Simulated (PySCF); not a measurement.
# C7H8Se: NMR shieldings

Aim: compute the NMR shieldings of C7H8Se (`C[Se]c1ccccc1`).

Computed with PySCF 2.14.0 and routines of our own; the level stands in each step. Atoms count from 0.

## Step 1: The starting structure

16 atoms, charge 0, multiplicity 1; geometry from: GFN2-xTB.

## Step 2: Relaxing the molecule at PBE0-D3(BJ)/def2-SVP

Job settings and geometry (Å):

```
{"job": {"xc": "PBE0", "basis": "def2-SVP", "d3": "d3bj", "grid": 1, "maxiter": 30, "shake": 0.01, "kind": "geom"}, "charge": 0, "multiplicity": 1}
C      3.076450     0.153950    -0.132660
Se     1.858310    -1.273720    -0.676470
C      0.122210    -0.544500    -0.252190
C     -0.927300    -1.343470    -0.520340
C     -2.236070    -0.898730    -0.244830
C     -2.421180     0.368750     0.320350
C     -1.309380     1.158320     0.594560
C     -0.023260     0.719660     0.308600
H      2.829960     1.079350    -0.693960
H      4.062110    -0.161310    -0.349510
H      2.947880     0.359350     0.939390
H     -0.801320    -2.323700    -0.945110
H     -3.113250    -1.510130    -0.458770
H     -3.429470     0.721420     0.550620
H     -1.460000     2.128800     1.030210
H      0.805260     1.363560     0.540870
```

The run is started by

```console
$ OMP_NUM_THREADS=1 python heavy_run.py task.json out
```

The driver reads the jobs from task.json and runs them one after another.

The program printed:

```text
step   0  E = -2672.02097387  max force = 0.059659
step   1  E = -2672.02704893  max force = 0.013331
step   2  E = -2672.02744178  max force = 0.004470
step   3  E = -2672.02739490  max force = 0.004240
step   4  E = -2672.02755798  max force = 0.000841
step   5  E = -2672.02756953  max force = 0.000391
optimisation converged
```

Run time: 95 s. Hardware: 1 thread of Arm Neoverse V2, shared host; peak memory 0.73 GiB.

Along the way: (the energy doesn't fall at every step)

```csv
step,energy from step 0 (eV),largest force component (eV/Å)
0,0.0000,3.0678
1,-0.1653,0.6855
2,-0.1760,0.2299
3,-0.1747,0.2180
4,-0.1792,0.0432
5,-0.1795,0.0201
```

Distances of close pairs at the start and the end, largest changes first:

| bond | before (Å) | after (Å) | change (Å) |
| --- | --- | --- | --- |
| C2–C3 | 1.346 | 1.402 | +0.056 |
| C0–H9 | 1.057 | 1.099 | +0.041 |
| Se1–C2 | 1.930 | 1.903 | -0.027 |
| C0–Se1 | 1.954 | 1.934 | -0.020 |
| C3–C4 | 1.409 | 1.391 | -0.019 |
| C6–H14 | 1.074 | 1.093 | +0.019 |
| C3–H11 | 1.076 | 1.094 | +0.018 |
| C7–H15 | 1.075 | 1.091 | +0.016 |

The next job starts from the end point, and lists it.

| at the end point | value |
| --- | --- |
| point group (found at 0.08 Å tolerance) | C1 |
| rotational constants (GHz, main isotopes) | 3.701, 0.859, 0.701 |
| dipole moment (D) | 1.21 |

## Step 3: NMR shieldings: PBE/pcJ-1 Se:dyall-v2z (PBE), spin–orbit

Job settings and geometry (Å):

```
{"job": {"kind": "hnmr", "xc": "PBE", "basis": {"default": "pcJ-1", "Se": "dyall-v2z"}, "rel": "so"}, "charge": 0, "multiplicity": 1}
C      3.008306     0.282112    -0.264304
Se     1.904300    -1.265182    -0.621316
C      0.184857    -0.566260    -0.199512
C     -0.914594    -1.400181    -0.449552
C     -2.204257    -0.968049    -0.159453
C     -2.419483     0.301179     0.379887
C     -1.328734     1.130626     0.626455
C     -0.030988     0.704873     0.341890
H      2.705879     1.132726    -0.889488
H      4.032866    -0.012615    -0.529906
H      2.980878     0.555845     0.799062
H     -0.758647    -2.394217    -0.877883
H     -3.050522    -1.629675    -0.360579
H     -3.432984     0.640123     0.604919
H     -1.482670     2.127057     1.048541
H      0.805176     1.374122     0.548973
```

Level: PBE/pcJ-1 Se:dyall-v2z GIAO NMR shielding, X2C with spin-orbit coupling, screened-nuclear two-electron part, Gaussian nuclei, gas phase.

The program printed:

```text
spin-free SCF
coarse grid: 63368 points
cycle   1  E = -2700.8262766123  dE =  7.552e-01  |g| = 6.150e-01  |ddm| = 3.924e+00
cycle   2  E = -2700.7076144402  dE =  1.187e-01  |g| = 8.868e-01  |ddm| = 1.296e+00
cycle   3  E = -2700.9040122395  dE = -1.964e-01  |g| = 1.467e-01  |ddm| = 9.600e-01
cycle   4  E = -2700.9074867152  dE = -3.474e-03  |g| = 1.080e-01  |ddm| = 3.358e-01
cycle   5  E = -2700.9102890867  dE = -2.802e-03  |g| = 3.913e-02  |ddm| = 1.355e-01
cycle   6  E = -2700.9106866998  dE = -3.976e-04  |g| = 1.507e-02  |ddm| = 4.904e-02
cycle   7  E = -2700.9107320441  dE = -4.534e-05  |g| = 2.243e-03  |ddm| = 1.252e-02
cycle   8  E = -2700.9107327539  dE = -7.099e-07  |g| = 1.677e-03  |ddm| = 3.785e-03
final grid: 134512 points
cycle   9  E = -2700.9109291791  dE =  3.755e-06  |g| = 4.229e-03  |ddm| = 6.031e-03
cycle  10  E = -2700.9109013644  dE =  2.781e-05  |g| = 1.067e-02  |ddm| = 1.396e-02
cycle  11  E = -2700.9109336842  dE = -3.232e-05  |g| = 9.047e-04  |ddm| = 1.049e-02
cycle  12  E = -2700.9109338379  dE = -1.537e-07  |g| = 4.553e-04  |ddm| = 1.091e-03
cycle  13  E = -2700.9109338858  dE = -4.786e-08  |g| = 1.597e-04  |ddm| = 4.717e-04
cycle  14  E = -2700.9109338922  dE = -6.480e-09  |g| = 2.791e-05  |ddm| = 1.679e-04
converged SCF energy = -2700.9109338922
two-component SCF
cycle   1  E = -2700.8555095697  dE = -2.701e+03  |FDS-SDF| = 1.947e+01
cycle   2  E = -2700.9754826190  dE = -1.200e-01  |FDS-SDF| = 6.777e-03
cycle   3  E = -2700.9754825051  dE =  1.138e-07  |FDS-SDF| = 2.715e-03
cycle   4  E = -2700.9754824677  dE =  3.745e-08  |FDS-SDF| = 2.096e-03
cycle   5  E = -2700.9754828184  dE = -3.507e-07  |FDS-SDF| = 3.914e-04
cycle   6  E = -2700.9754828639  dE = -4.546e-08  |FDS-SDF| = 1.038e-04
cycle   7  E = -2700.9754828658  dE = -1.936e-09  |FDS-SDF| = 5.279e-05
converged, E = -2700.9754828658

Field gradients (au) and densities at the nuclei (bohr^-3)
atom        Vxx        Vyy        Vzz        centre      nuclear mean
  0 C     -0.0995    -0.1205     0.2200        126.073        126.071
  1 Se     1.4304     4.7907    -6.2211      36634.373      36585.982
  2 C      0.0837     0.1689    -0.2526        126.202        126.200
  3 C     -0.0769    -0.1291     0.2060        126.156        126.154
  4 C     -0.1049    -0.1659     0.2708        126.173        126.171
  5 C     -0.0893    -0.1476     0.2369        126.157        126.154
  6 C     -0.1021    -0.1682     0.2703        126.174        126.172
  7 C     -0.0812    -0.1196     0.2008        126.149        126.147
  8 H     -0.1406    -0.1446     0.2852          0.476          0.476
  9 H     -0.1365    -0.1494     0.2859          0.475          0.475
 10 H     -0.1407    -0.1443     0.2850          0.477          0.477
 11 H     -0.1321    -0.1618     0.2939          0.480          0.480
 12 H     -0.1377    -0.1588     0.2965          0.481          0.481
 13 H     -0.1377    -0.1610     0.2987          0.481          0.481
 14 H     -0.1375    -0.1589     0.2964          0.482          0.482
 15 H     -0.1358    -0.1636     0.2994          0.483          0.483
without picture change
  1 Se                          -6.4190                     58409.824

Core orbital energies (eV)
atom   shell        mean    spread
  1 Se 1s       -12489.246   0.000
  1 Se 2s        -1604.272   0.000
  1 Se 3s         -212.138   0.000
  1 Se 4s          -18.505   0.000
  1 Se 2p1/2     -1438.776   0.000
  1 Se 2p3/2     -1397.462   0.072
  1 Se 3p1/2      -155.628   0.000
  1 Se 3p3/2      -149.780   0.243
  1 Se 3d3/2       -52.474   0.266
  1 Se 3d5/2       -51.602   0.342

vertical triplet (scalar unrestricted SCF): 3.747 eV

Shielding tensors (ppm)
atom      isotropic    diamagn.    paramagn.     s11        s22        s33       span
  0 C       175.20      250.29      -75.09     158.64     180.84     186.13      27.48
  1 Se     1741.36     2876.31    -1134.95    1308.33    1679.72    2236.01     927.68
  2 C        37.50      253.39     -215.90     -49.13      13.65     147.96     197.09
  3 C        49.21      250.65     -201.44     -55.80      46.90     156.54     212.34
  4 C        47.89      252.18     -204.28     -59.61      37.01     166.28     225.89
  5 C        53.32      252.38     -199.07     -51.12      41.37     169.70     220.82
  6 C        46.53      251.99     -205.46     -63.21      37.10     165.70     228.91
  7 C        53.21      251.51     -198.30     -54.38      44.76     169.25     223.63
  8 H        29.07       30.05       -0.98      24.20      25.98      37.02      12.82
  9 H        29.26       28.51        0.75      23.51      26.33      37.95      14.44
 10 H        28.95       30.06       -1.11      24.01      25.82      37.01      12.99
 11 H        24.01       30.43       -6.43      19.42      22.77      29.84      10.42
 12 H        24.13       28.87       -4.74      20.82      24.95      26.62       5.80
 13 H        24.28       29.01       -4.73      21.28      25.27      26.28       4.99
 14 H        24.02       30.07       -6.05      20.63      24.40      27.03       6.40
 15 H        24.45       33.07       -8.62      19.39      22.71      31.24      11.85
```

Run time: 3 min. Hardware: 1 thread of Arm Neoverse V2, shared host; peak memory 1.7 GiB.

Key values:

| quantity | value |
| --- | --- |
| energy from spin-orbit coupling | -0.0645 Eh |

Orbitals, density, ELF and potential are computed afterwards from the orbital file.

Frontier orbitals at PBE/dyall-v2z+pcJ-1, with the share of their density that lies nearest to each atom:

```csv
orbital,energy (eV),lies on
HOMO,-4.85,"Se1 62 %; C5 9 %; C2, C3, C7 about 6 % each"
LUMO,-1.17,"C3, C6 about 22 % each; C4, C7 about 15 % each"
```

ELF in a plane through or near 14 of the atoms.

Ten even steps from '0' (0.00) to '9' (1.00):
```
0000000000000000000000000000
0000000000000000000000000000
0000000000000000000000000000
0000000000000007982000000000
0000000000000019997000000000
0000000000175009994000000000
0000000000699526882169800000
0000001220499765746799930000
0000012552078338481499930000
0002676145004762142266400000
0007999237335342147730000000
0007999574158166688488300000
0002884243627583384999900000
0000000352524048652899900000
0000000378773089970177200000
0000000257761089980000000000
0000000012310039940000000000
0000000000000000000000000000
0000000000000000000000000000
0000000000000000000000000000
```
The map spans 13.3 Å across and 10.2 Å up, centred on the molecule. Atoms in the plane (x, y in Å): C0 (-3.0, 0.0), Se1 (-1.8, -1.5), C2 (-0.1, -0.6), C3 (1.0, -1.4), C4 (2.3, -0.8), C5 (2.4, 0.6), C6 (1.3, 1.4), C7 (0.0, 0.8), H9 (-4.0, -0.5), H11 (0.9, -2.5), H12 (3.2, -1.4), H13 (3.4, 1.0), H14 (1.3, 2.5), H15 (-0.9, 1.4).

On the surface of density 0.002 e/bohr³ the electrostatic potential runs from -0.81 V near Se1 to 0.97 V near H9.

## Step 4: NMR shieldings: KT2/pcJ-1 Se:dyall-v2z (KT2), spin–orbit

The job, as its differences from that of step 3:

```diff
@@ -1,2 +1,2 @@
-{"job": {"kind": "hnmr", "xc": "PBE", "basis": {"default": "pcJ-1", "Se": "dyall-v2z"}, "rel": "so"}, "charge": 0, "multiplicity": 1}
+{"job": {"kind": "hnmr", "xc": "KT2", "basis": {"default": "pcJ-1", "Se": "dyall-v2z"}, "rel": "so"}, "charge": 0, "multiplicity": 1}
 C      3.008306     0.282112    -0.264304
```

Level: KT2/pcJ-1 Se:dyall-v2z GIAO NMR shielding, X2C with spin-orbit coupling, screened-nuclear two-electron part, Gaussian nuclei, gas phase.

The program printed:

```text
spin-free SCF
coarse grid: 63368 points
cycle   1  E = -2716.1993397817  dE =  7.833e-01  |g| = 1.176e+00  |ddm| = 3.953e+00
cycle   2  E = -2716.1173608610  dE =  8.198e-02  |g| = 9.052e-01  |ddm| = 1.222e+00
cycle   3  E = -2716.2323812407  dE = -1.150e-01  |g| = 4.167e-01  |ddm| = 1.147e+00
cycle   4  E = -2716.2698555090  dE = -3.747e-02  |g| = 2.403e-01  |ddm| = 6.640e-01
cycle   5  E = -2716.2816214316  dE = -1.177e-02  |g| = 4.319e-02  |ddm| = 2.634e-01
cycle   6  E = -2716.2820194275  dE = -3.980e-04  |g| = 2.377e-02  |ddm| = 6.370e-02
cycle   7  E = -2716.2821640579  dE = -1.446e-04  |g| = 3.825e-03  |ddm| = 2.375e-02
cycle   8  E = -2716.2821672358  dE = -3.178e-06  |g| = 2.256e-03  |ddm| = 6.674e-03
final grid: 134512 points
cycle   9  E = -2716.2822442239  dE =  5.371e-06  |g| = 2.108e-02  |ddm| = 7.595e-03
cycle  10  E = -2716.2822021250  dE =  4.210e-05  |g| = 1.309e-02  |ddm| = 1.793e-02
cycle  11  E = -2716.2821428389  dE =  5.929e-05  |g| = 1.917e-02  |ddm| = 3.192e-02
cycle  12  E = -2716.2822508440  dE = -1.080e-04  |g| = 2.166e-03  |ddm| = 1.966e-02
cycle  13  E = -2716.2822520270  dE = -1.183e-06  |g| = 1.944e-04  |ddm| = 1.856e-03
cycle  14  E = -2716.2822520384  dE = -1.140e-08  |g| = 3.239e-05  |ddm| = 2.307e-04
cycle  15  E = -2716.2822520386  dE = -2.128e-10  |g| = 1.573e-05  |ddm| = 3.987e-05
converged SCF energy = -2716.2822520386
two-component SCF
cycle   1  E = -2716.2265739240  dE = -2.716e+03  |FDS-SDF| = 1.953e+01
cycle   2  E = -2716.3468113812  dE = -1.202e-01  |FDS-SDF| = 6.902e-03
cycle   3  E = -2716.3468113098  dE =  7.145e-08  |FDS-SDF| = 2.462e-03
cycle   4  E = -2716.3468112262  dE =  8.357e-08  |FDS-SDF| = 1.963e-03
cycle   5  E = -2716.3468115393  dE = -3.131e-07  |FDS-SDF| = 4.616e-04
cycle   6  E = -2716.3468116037  dE = -6.439e-08  |FDS-SDF| = 1.077e-04
cycle   7  E = -2716.3468116060  dE = -2.274e-09  |FDS-SDF| = 4.830e-05
converged, E = -2716.3468116060

Field gradients (au) and densities at the nuclei (bohr^-3)
atom        Vxx        Vyy        Vzz        centre      nuclear mean
  0 C     -0.1006    -0.1249     0.2255        131.167        131.165
  1 Se     1.4118     4.6485    -6.0602      37138.318      37085.888
  2 C      0.0820     0.1750    -0.2570        131.299        131.297
  3 C     -0.0787    -0.1307     0.2094        131.241        131.238
  4 C     -0.1070    -0.1682     0.2752        131.257        131.255
  5 C     -0.0917    -0.1489     0.2406        131.240        131.237
  6 C     -0.1039    -0.1703     0.2742        131.258        131.256
  7 C     -0.0829    -0.1202     0.2030        131.234        131.231
  8 H     -0.1394    -0.1435     0.2829          0.495          0.495
  9 H     -0.1353    -0.1482     0.2835          0.493          0.493
 10 H     -0.1395    -0.1432     0.2827          0.495          0.495
 11 H     -0.1308    -0.1611     0.2919          0.498          0.498
 12 H     -0.1362    -0.1580     0.2942          0.500          0.500
 13 H     -0.1362    -0.1602     0.2964          0.500          0.500
 14 H     -0.1360    -0.1581     0.2940          0.500          0.500
 15 H     -0.1349    -0.1631     0.2979          0.501          0.501
without picture change
  1 Se                          -6.2537                     59320.644

Core orbital energies (eV)
atom   shell        mean    spread
  1 Se 1s       -12535.012   0.000
  1 Se 2s        -1613.407   0.000
  1 Se 3s         -215.196   0.000
  1 Se 4s          -18.619   0.000
  1 Se 2p1/2     -1445.683   0.000
  1 Se 2p3/2     -1404.200   0.065
  1 Se 3p1/2      -157.828   0.000
  1 Se 3p3/2      -151.964   0.235
  1 Se 3d3/2       -53.755   0.256
  1 Se 3d5/2       -52.874   0.328

Shielding tensors (ppm)
atom      isotropic    diamagn.    paramagn.     s11        s22        s33       span
  0 C       182.21      254.24      -72.03     166.40     187.39     192.84      26.44
  1 Se     1814.68     2883.18    -1068.49    1390.89    1759.14    2294.02     903.13
  2 C        53.89      257.89     -204.00     -29.33      35.98     155.03     184.36
  3 C        63.28      255.67     -192.39     -36.25      64.91     161.18     197.43
  4 C        62.66      257.16     -194.50     -38.72      55.36     171.34     210.05
  5 C        67.90      257.46     -189.56     -30.38      59.12     174.97     205.35
  6 C        61.36      256.82     -195.47     -42.22      55.43     170.86     213.08
  7 C        67.56      256.40     -188.83     -34.69      62.67     174.72     209.41
  8 H        29.06       30.23       -1.17      24.05      25.99      37.15      13.10
  9 H        29.21       28.63        0.58      23.40      26.21      38.01      14.61
 10 H        28.95       30.24       -1.28      23.86      25.84      37.15      13.29
 11 H        24.17       30.43       -6.25      19.41      23.50      29.60      10.19
 12 H        24.35       28.72       -4.37      20.87      25.70      26.48       5.61
 13 H        24.49       28.85       -4.36      21.35      26.00      26.11       4.76
 14 H        24.23       30.02       -5.79      20.66      25.17      26.85       6.19
 15 H        24.65       33.18       -8.53      19.41      23.49      31.06      11.65
```

Wall time 2.3 min (1 thread of Arm Neoverse V2, shared host); peak memory 1.8 GiB.

From this job:

```csv
quantity,value
energy from spin-orbit coupling,-0.0646 Eh
```

## Step 5: NMR shieldings: B3LYP/pcJ-1 Se:dyall-v2z (B3LYP), spin–orbit

The job, as its differences from that of step 4:

```diff
@@ -1,2 +1,2 @@
-{"job": {"kind": "hnmr", "xc": "KT2", "basis": {"default": "pcJ-1", "Se": "dyall-v2z"}, "rel": "so"}, "charge": 0, "multiplicity": 1}
+{"job": {"kind": "hnmr", "xc": "B3LYP", "basis": {"default": "pcJ-1", "Se": "dyall-v2z"}, "rel": "so"}, "charge": 0, "multiplicity": 1}
 C      3.008306     0.282112    -0.264304
```

Method: B3LYP/pcJ-1 Se:dyall-v2z GIAO NMR shielding, X2C with spin-orbit coupling, screened-nuclear two-electron part, Gaussian nuclei, gas phase.

The program printed:

```text
spin-free SCF
coarse grid: 63368 points
cycle   1  E = -2701.5935241916  dE =  9.502e-01  |g| = 4.312e-01  |ddm| = 3.877e+00
cycle   2  E = -2701.5797934100  dE =  1.373e-02  |g| = 4.836e-01  |ddm| = 7.978e-01
cycle   3  E = -2701.6374303249  dE = -5.764e-02  |g| = 7.546e-02  |ddm| = 4.558e-01
cycle   4  E = -2701.6383286541  dE = -8.983e-04  |g| = 5.384e-02  |ddm| = 1.516e-01
cycle   5  E = -2701.6389995229  dE = -6.709e-04  |g| = 1.473e-02  |ddm| = 5.889e-02
cycle   6  E = -2701.6390548475  dE = -5.532e-05  |g| = 6.065e-03  |ddm| = 1.947e-02
cycle   7  E = -2701.6390603393  dE = -5.492e-06  |g| = 6.557e-04  |ddm| = 3.844e-03
final grid: 134512 points
cycle   8  E = -2701.6391562640  dE =  6.465e-08  |g| = 9.665e-04  |ddm| = 2.446e-03
cycle   9  E = -2701.6391556415  dE =  6.225e-07  |g| = 1.815e-03  |ddm| = 2.856e-03
cycle  10  E = -2701.6391565201  dE = -8.785e-07  |g| = 2.056e-04  |ddm| = 1.765e-03
cycle  11  E = -2701.6391565316  dE = -1.150e-08  |g| = 5.677e-05  |ddm| = 2.443e-04
cycle  12  E = -2701.6391565320  dE = -4.547e-10  |g| = 4.426e-06  |ddm| = 3.971e-05
converged SCF energy = -2701.6391565320
two-component SCF
cycle   1  E = -2701.5837603748  dE = -2.702e+03  |FDS-SDF| = 1.946e+01
cycle   2  E = -2701.7035855006  dE = -1.198e-01  |FDS-SDF| = 7.068e-02
cycle   3  E = -2701.7036693126  dE = -8.381e-05  |FDS-SDF| = 3.013e-03
cycle   4  E = -2701.7036747917  dE = -5.479e-06  |FDS-SDF| = 1.994e-03
cycle   5  E = -2701.7036754255  dE = -6.338e-07  |FDS-SDF| = 6.955e-04
cycle   6  E = -2701.7036757419  dE = -3.164e-07  |FDS-SDF| = 1.492e-04
cycle   7  E = -2701.7036757521  dE = -1.020e-08  |FDS-SDF| = 9.938e-05
cycle   8  E = -2701.7036757553  dE = -3.224e-09  |FDS-SDF| = 2.288e-05
converged, E = -2701.7036757553

Field gradients (au) and densities at the nuclei (bohr^-3)
atom        Vxx        Vyy        Vzz        centre      nuclear mean
  0 C     -0.1033    -0.1223     0.2256        125.910        125.908
  1 Se     1.4865     5.0485    -6.5350      36607.019      36558.619
  2 C      0.0678     0.2059    -0.2737        126.050        126.047
  3 C     -0.0865    -0.1481     0.2346        125.999        125.997
  4 C     -0.1155    -0.1879     0.3034        126.018        126.016
  5 C     -0.0988    -0.1672     0.2659        126.000        125.998
  6 C     -0.1125    -0.1899     0.3024        126.019        126.017
  7 C     -0.0922    -0.1378     0.2300        125.992        125.990
  8 H     -0.1390    -0.1431     0.2821          0.484          0.484
  9 H     -0.1350    -0.1481     0.2830          0.482          0.482
 10 H     -0.1391    -0.1428     0.2819          0.484          0.484
 11 H     -0.1299    -0.1612     0.2911          0.487          0.487
 12 H     -0.1359    -0.1580     0.2939          0.488          0.488
 13 H     -0.1359    -0.1602     0.2961          0.488          0.488
 14 H     -0.1357    -0.1581     0.2938          0.488          0.488
 15 H     -0.1333    -0.1630     0.2963          0.490          0.490
without picture change
  1 Se                          -6.7439                     58360.464

Core orbital energies (eV)
atom   shell        mean    spread
  1 Se 1s       -12539.526   0.000
  1 Se 2s        -1622.809   0.000
  1 Se 3s         -219.660   0.000
  1 Se 4s          -20.191   0.000
  1 Se 2p1/2     -1454.691   0.000
  1 Se 2p3/2     -1413.112   0.065
  1 Se 3p1/2      -161.891   0.000
  1 Se 3p3/2      -155.936   0.230
  1 Se 3d3/2       -56.293   0.270
  1 Se 3d5/2       -55.396   0.347

Shielding tensors (ppm)
atom      isotropic    diamagn.    paramagn.     s11        s22        s33       span
  0 C       175.45      249.30      -73.85     157.70     179.75     188.89      31.19
  1 Se     1761.71     2876.38    -1114.66    1298.95    1705.14    2281.05     982.09
  2 C        35.19      253.26     -218.08     -59.52      12.50     152.57     212.09
  3 C        46.39      251.49     -205.10     -64.03      45.66     157.54     221.57
  4 C        45.11      252.97     -207.86     -67.80      35.49     167.64     235.45
  5 C        50.54      253.10     -202.56     -58.63      39.85     170.39     229.02
  6 C        43.97      252.69     -208.73     -70.97      35.71     167.17     238.14
  7 C        50.32      252.10     -201.78     -62.24      43.48     169.72     231.96
  8 H        29.24       30.19       -0.95      24.40      26.23      37.10      12.70
  9 H        29.45       28.58        0.87      23.65      26.46      38.24      14.59
 10 H        29.13       30.20       -1.08      24.21      26.08      37.08      12.88
 11 H        24.17       30.62       -6.45      19.41      22.96      30.13      10.71
 12 H        24.29       28.92       -4.64      20.85      25.15      26.86       6.02
 13 H        24.42       29.02       -4.61      21.25      25.51      26.50       5.25
 14 H        24.19       30.21       -6.02      20.67      24.63      27.27       6.60
 15 H        24.60       33.34       -8.74      19.36      22.93      31.51      12.14
```

It took 7 min on 1 thread of Arm Neoverse V2, shared host; peak memory 2.2 GiB.

In short:

```
                       quantity       value
energy from spin-orbit coupling  -0.0645 Eh
```

[end of part 1 of 2]
